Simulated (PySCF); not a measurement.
# LuH3: spin, charge, geometry and surroundings

One physical setting of the base script is moved in each run, with the edits that it forces.

The runs use PySCF 2.14.0; each script names its method and basis.

**1. Starting geometry**

LuH3: 4 atoms, charge 0, spin multiplicity 1.

Bond lengths: Lu1–H2 1.936 Å, Lu1–H3 1.936 Å, Lu1–H4 1.936 Å. Angles: H2–Lu1–H3 117.9°, H2–Lu1–H4 117.9°, H3–Lu1–H4 117.9°.

As a file:

```xyz
4
charge 0, multiplicity 1
Lu    0.00000    0.00000   -0.00480
H     1.91550    0.00000    0.27730
H    -0.95780    1.65890    0.27730
H    -0.95770   -1.65890    0.27730
```

**2. The base run**

input.py reads:

```python
from pyscf import gto, scf, mp

mol = gto.M(
    atom='Lu 0 0 -0.0048; H 1.9155 0 0.2773; H -0.9578 1.6589 0.2773; H -0.9577 -1.6589 0.2773',
    basis='jorge-dzp',
    charge=0,
    spin=0,
    symmetry=True,
    verbose=4,
)
mf = scf.RHF(mol)
mf.kernel()
mp.MP2(mf, frozen=23).kernel()
mf.dip_moment()
print('orbital energies (hartree):', mf.mo_energy[..., max(0, mol.nelec[1]-3):mol.nelec[0]+3].round(4))
```

Run with:

```console
$ OMP_NUM_THREADS=1 python input.py
```

Its log is not repeated here.

Base result: E(SCF) = -13818.341833 Eh, 10 cycles, E(MP2) − E(SCF) = -0.72940 Eh, μ = 2.81 D (of the SCF density).

No relativity is included for the heavy element.

**3. Charge +1 (doublet, UHF)**

Run 1 changes charge: 0 → 1; spin (2S): 0 → 1; SCF type: RHF → UHF.

input.py reads:

```python
from pyscf import gto, scf, mp

mol = gto.M(
    atom='Lu 0 0 -0.0048; H 1.9155 0 0.2773; H -0.9578 1.6589 0.2773; H -0.9577 -1.6589 0.2773',
    basis='jorge-dzp',
    charge=1,
    spin=1,
    symmetry=True,
    verbose=4,
)
mf = scf.UHF(mol)
mf.kernel()
mp.MP2(mf, frozen=23).kernel()
mf.dip_moment()
print('orbital energies (hartree):', [e[max(0, n-3):n+3].round(4) for e, n in zip(mf.mo_energy, mol.nelec)])
```

Run with:

```console
$ OMP_NUM_THREADS=1 python input.py
```

The program printed:

```text
PySCF version 2.14.0

[INPUT] verbose = 4
[INPUT] num. atoms = 4
[INPUT] num. electrons = 73
[INPUT] charge = 1
[INPUT] spin (= nelec alpha-beta = 2S) = 1
[INPUT] symmetry True subgroup None
[INPUT] Mole.unit = angstrom
[INPUT] Symbol           X                Y                Z      unit          X                Y                Z       unit  Magmom
[INPUT]  1 Lu     0.000000000000   0.000000000000  -0.004800000000 AA    0.000000000000   0.000000000000  -0.009070685398 Bohr   0.0
[INPUT]  2 H      1.915500000000   0.000000000000   0.277300000000 AA    3.619770391604   0.000000000000   0.524021054342 Bohr   0.0
[INPUT]  3 H     -0.957800000000   1.658900000000   0.277300000000 AA   -1.809979682108   3.134866668041   0.524021054342 Bohr   0.0
[INPUT]  4 H     -0.957700000000  -1.658900000000   0.277300000000 AA   -1.809790709496  -3.134866668041   0.524021054342 Bohr   0.0

nuclear repulsion = 58.6935823313454
point group symmetry = C1
symmetry origin: [0. 0. 0.]
symmetry axis x: [1. 0. 0.]
symmetry axis y: [0. 1. 0.]
symmetry axis z: [0. 0. 1.]
num. orbitals of irrep A = 81
number of shells = 29
number of NR pGTOs = 172
number of NR cGTOs = 81
basis = jorge-dzp
ecp = {}

******** <class 'pyscf.scf.uhf.UHF'> ********
method = UHF
initial guess = minao
damping factor = 0
level_shift factor = 0
DIIS = <class 'pyscf.scf.diis.CDIIS'>
diis_start_cycle = 1
diis_space = 8
diis_damp = 0
SCF conv_tol = 1e-09
SCF conv_tol_grad = None
SCF max_cycles = 50
direct_scf = True
direct_scf_tol = 1e-13
number electrons alpha = 37  beta = 36
Set gradient conv threshold to 3.16228e-05
init E= -13724.3812701879
[... the frontier-level lines of each cycle are left out ...]

cycle= 1 E= -13817.0407778526  delta_E= -92.7  |g|= 2.56  |ddm|= 3.18
cycle= 2 E= -13817.2810487004  delta_E= -0.24  |g|= 2.57  |ddm|=  3.9
cycle= 3 E= -13818.0005469651  delta_E= -0.719  |g|= 0.0726  |ddm|= 1.18
cycle= 4 E= -13818.0096257448  delta_E= -0.00908  |g|= 0.0349  |ddm|= 0.194
cycle= 5 E= -13818.0147265037  delta_E= -0.0051  |g|= 0.02  |ddm|= 0.158
cycle= 6 E= -13818.0170809754  delta_E= -0.00235  |g|= 0.0158  |ddm|= 0.0944
cycle= 7 E= -13818.0185794851  delta_E= -0.0015  |g|= 0.0106  |ddm|= 0.0803
cycle= 8 E= -13818.019598384  delta_E= -0.00102  |g|= 0.00488  |ddm|= 0.0959
cycle= 9 E= -13818.0197696362  delta_E= -0.000171  |g|= 0.00217  |ddm|= 0.0429
cycle= 10 E= -13818.0197970056  delta_E= -2.74e-05  |g|= 0.00112  |ddm|= 0.0141
cycle= 11 E= -13818.0198028966  delta_E= -5.89e-06  |g|= 0.000875  |ddm|= 0.0129
cycle= 12 E= -13818.0198045929  delta_E= -1.7e-06  |g|= 0.000219  |ddm|= 0.00455
cycle= 13 E= -13818.0198047025  delta_E= -1.1e-07  |g|= 0.000114  |ddm|= 0.00101
cycle= 14 E= -13818.0198047306  delta_E= -2.82e-08  |g|= 5.33e-05  |ddm|= 0.000304
cycle= 15 E= -13818.0198047392  delta_E= -8.52e-09  |g|= 1.99e-05  |ddm|= 0.000219
cycle= 16 E= -13818.0198047401  delta_E= -9.9e-10  |g|= 6.33e-06  |ddm|= 8e-05
Extra cycle  E= -13818.0198047403  delta_E= -1.75e-10  |g|= 4.07e-06  |ddm|= 1.21e-05
converged SCF energy = -13818.0198047403  <S^2> = 0.7523984  2S+1 = 2.002397

******** <class 'pyscf.mp.ump2.UMP2'> ********
nocc = (np.int64(14), np.int64(13)), nmo = (58, 58)
frozen orbitals 23
E(UMP2) = -13818.7295992801  E_corr = -0.709794539766421
E(SCS-UMP2) = -13818.6498279175  E_corr = -0.63002317720593
E_corr(same-spin) = -0.255842619823588
E_corr(oppo-spin) = -0.453951919942834

WARN: System has nonzero charge 1; the dipole moment is origin-dependent.
Location of origin: [0. 0. 0.]

Dipole moment(X, Y, Z, Debye): -2.74338,  4.75152, -1.41560
orbital energies (hartree): [array([-0.8727, -0.5772, -0.5631, -0.1664, -0.1289, -0.1105]), array([-1.5132, -0.574 , -0.5582, -0.278 , -0.1613, -0.1213])]
```

Run time: 5.1 s. Hardware: 1 thread of Arm Neoverse N1, shared host.

Result: E(SCF) = -13818.019805 Eh (+8.7628 eV from the base), E(MP2) − E(SCF) = -0.70979 Eh, ⟨S²⟩ = 0.752.

The dipole of an ion depends on the origin. No search for the lowest state was made; open d or f shells can end in a higher solution.

**4. Electric field 0.005 a.u.**

Run 2 changes electric field: none → 0.005 a.u.; point-group symmetry: on → off.

Edit input.py of step 2 so:

```diff
@@ -7,3 +7,2 @@
     spin=0,
-    symmetry=True,
     verbose=4,
@@ -11,2 +10,7 @@
 mf = scf.RHF(mol)
+field = 0.005  # electric field along z, atomic units
+h = mf.get_hcore() + field*mol.intor('int1e_r')[2]
+mf.get_hcore = lambda *args: h
+e_nuc = mol.energy_nuc() - field*mol.atom_charges() @ mol.atom_coords()[:, 2]
+mf.energy_nuc = lambda *args: e_nuc
 mf.kernel()
```

Run with:

```console
$ OMP_NUM_THREADS=1 python input.py
```

The program printed (excerpt; [...] marks lines left out):

```text
[lines on the frontier levels of each cycle are left out]
[... 4 set-up lines left out, the same as in an earlier log ...]
[INPUT] num. electrons = 74
[INPUT] charge = 0
[INPUT] spin (= nelec alpha-beta = 2S) = 0
[INPUT] symmetry False subgroup None
[... 14 set-up lines left out, the same as in an earlier log ...]
******** <class 'pyscf.scf.hf.RHF'> ********
method = RHF
[... 13 set-up lines left out, the same as in an earlier log ...]
Initial guess from minao.
init E= -13724.3802973036
cycle= 1 E= -13817.3374685686  delta_E=  -93  |g|= 3.67  |ddm|= 4.51
cycle= 2 E= -13817.5752254868  delta_E= -0.238  |g|= 3.74  |ddm|= 5.72
cycle= 3 E= -13818.3327249241  delta_E= -0.757  |g|= 0.0956  |ddm|= 1.71
cycle= 4 E= -13818.3357749739  delta_E= -0.00305  |g|= 0.0232  |ddm|= 0.183
cycle= 5 E= -13818.3363722278  delta_E= -0.000597  |g|= 0.00613  |ddm|= 0.105
cycle= 6 E= -13818.3364382195  delta_E= -6.6e-05  |g|= 0.000811  |ddm|= 0.0364
cycle= 7 E= -13818.3364391088  delta_E= -8.89e-07  |g|= 0.000236  |ddm|= 0.0026
cycle= 8 E= -13818.3364391545  delta_E= -4.57e-08  |g|= 7.82e-05  |ddm|= 0.000575
cycle= 9 E= -13818.3364391597  delta_E= -5.17e-09  |g|= 1.16e-05  |ddm|= 0.00024
cycle= 10 E= -13818.3364391598  delta_E= -1.18e-10  |g|= 1.46e-06  |ddm|= 3.72e-05
Extra cycle  E= -13818.3364391597  delta_E= 5.28e-11  |g|= 5.69e-07  |ddm|= 3.7e-06
converged SCF energy = -13818.3364391597

******** <class 'pyscf.mp.mp2.RMP2'> ********
nocc = 14, nmo = 58
frozen orbitals 23
E(RMP2) = -13819.0660727381  E_corr = -0.729633578391235
E(SCS-RMP2) = -13818.9890571106  E_corr = -0.652617950898979
E_corr(same-spin) = -0.257241165196734
E_corr(oppo-spin) = -0.472392413194501
Dipole moment(X, Y, Z, Debye):  0.00005, -0.00009, -2.67251
orbital energies (hartree): [-0.397  -0.3671 -0.3671  0.0274  0.1133  0.1133]
```

It took 3.8 s on 1 thread of Arm Neoverse N1, shared host.

Outcome: E(SCF) = -13818.336439 Eh (+0.1468 eV from the base), 10 cycles, E(MP2) − E(SCF) = -0.72963 Eh, μ = 2.67 D (of the SCF density).

**5. Lengths in bohr**

Run 3 changes length unit: angstrom → bohr.

Edit input.py of step 2 so:

```diff
@@ -7,2 +7,3 @@
     spin=0,
+    unit='bohr',
     symmetry=True,
```

Run with:

```console
$ OMP_NUM_THREADS=1 python input.py
```

The program printed (excerpt; [...] marks lines left out):

```text
[lines on the frontier levels of each cycle are left out]
[... 8 set-up lines left out, the same as in an earlier log ...]
[INPUT] Mole.unit = bohr
[... 1 set-up line left out, the same as in an earlier log ...]
[INPUT]  1 Lu     0.000000000000   0.000000000000  -0.002540050612 AA    0.000000000000   0.000000000000  -0.004800000000 Bohr   0.0
[INPUT]  2 H      1.013638947517   0.000000000000   0.146740840588 AA    1.915500000000   0.000000000000   0.277300000000 Bohr   0.0
[INPUT]  3 H     -0.506845932619   0.877852075195   0.146740840588 AA   -0.957800000000   1.658900000000   0.277300000000 Bohr   0.0
[INPUT]  4 H     -0.506793014898  -0.877852075195   0.146740840588 AA   -0.957700000000  -1.658900000000   0.277300000000 Bohr   0.0
[... 1 set-up line left out, the same as in an earlier log ...]
nuclear repulsion = 110.914795875854
[... 28 set-up lines left out, the same as in an earlier log ...]
init E= -13726.939394492
cycle= 1 E= -13815.7204426481  delta_E= -88.8  |g|= 3.98  |ddm|=   13
cycle= 2 E= -13814.5427543398  delta_E= 1.18  |g|= 6.28  |ddm|= 8.64
cycle= 3 E= -13816.9768708805  delta_E= -2.43  |g|= 0.141  |ddm|= 4.07
cycle= 4 E= -13816.9919038032  delta_E= -0.015  |g|= 0.0641  |ddm|= 1.01
cycle= 5 E= -13816.9981274828  delta_E= -0.00622  |g|= 0.0379  |ddm|= 0.663
cycle= 6 E= -13817.0007744673  delta_E= -0.00265  |g|= 0.0174  |ddm|= 0.55
cycle= 7 E= -13817.0017041941  delta_E= -0.00093  |g|= 0.00496  |ddm|= 0.461
cycle= 8 E= -13817.0017612104  delta_E= -5.7e-05  |g|= 0.00306  |ddm|= 0.0834
cycle= 9 E= -13817.0017780229  delta_E= -1.68e-05  |g|= 0.00112  |ddm|= 0.0611
cycle= 10 E= -13817.0017804901  delta_E= -2.47e-06  |g|= 0.000485  |ddm|= 0.00935
cycle= 11 E= -13817.0017808531  delta_E= -3.63e-07  |g|= 0.00012  |ddm|= 0.00284
cycle= 12 E= -13817.0017808784  delta_E= -2.53e-08  |g|= 5.2e-05  |ddm|= 0.00159
cycle= 13 E= -13817.0017808828  delta_E= -4.45e-09  |g|= 1.41e-05  |ddm|= 0.000743
cycle= 14 E= -13817.001780883  delta_E= -2.07e-10  |g|= 4.1e-06  |ddm|= 0.000139
Extra cycle  E= -13817.0017808831  delta_E= -4.73e-11  |g|= 1.88e-06  |ddm|= 5.06e-05
converged SCF energy = -13817.0017808831

******** <class 'pyscf.mp.mp2.RMP2'> ********
nocc = 14, nmo = 58
frozen orbitals 23
E(RMP2) = -13817.8213479946  E_corr = -0.819567111544466
E(SCS-RMP2) = -13817.7204710016  E_corr = -0.718690118460644
E_corr(same-spin) = -0.305527402376209
E_corr(oppo-spin) = -0.514039709168256
Dipole moment(X, Y, Z, Debye):  0.00008, -0.00015, -0.35082
orbital energies (hartree): [-0.2836 -0.2836 -0.2409  0.0496  0.2113  0.2113]
```

Wall time 4.1 s (1 thread of Arm Neoverse N1, shared host).

The length unit (bohr) was meant as a poor choice, so the numbers below may not describe LuH3 as the base run means it. This run: E(SCF) = -13817.001781 Eh, 14 cycles, E(MP2) − E(SCF) = -0.81957 Eh, μ = 0.35 D (of the SCF density).

**6. Comparison**

| run | E(SCF) (hartree) | from base (eV) | cycles | gap, α spin (eV) | SCF dipole (D) | after the SCF |
| --- | --- | --- | --- | --- | --- | --- |
| base | -13818.341833 | 0 | 10 | 10.85 | 2.81 | MP2 correlation -19.848 eV, core frozen |
| charge +1 (doublet, UHF) | -13818.019805 | +8.7628 | 16 | 10.79 | n/a | MP2 correlation -19.314 eV, core frozen |
| electric field 0.005 a.u. | -13818.336439 | +0.1468 | 10 | 10.73 | 2.67 | MP2 correlation -19.854 eV, core frozen |
| lengths in bohr (poor choice) | -13817.001781 | not comparable | 14 | 7.90 | 0.35 | MP2 correlation -22.302 eV, core frozen |

In words: At the SCF level, going to the doublet with one electron fewer costs 8.76 eV at fixed geometry, against 10.06 eV for the negative of the highest filled level. Rows marked «poor choice» come from settings spoiled on purpose.
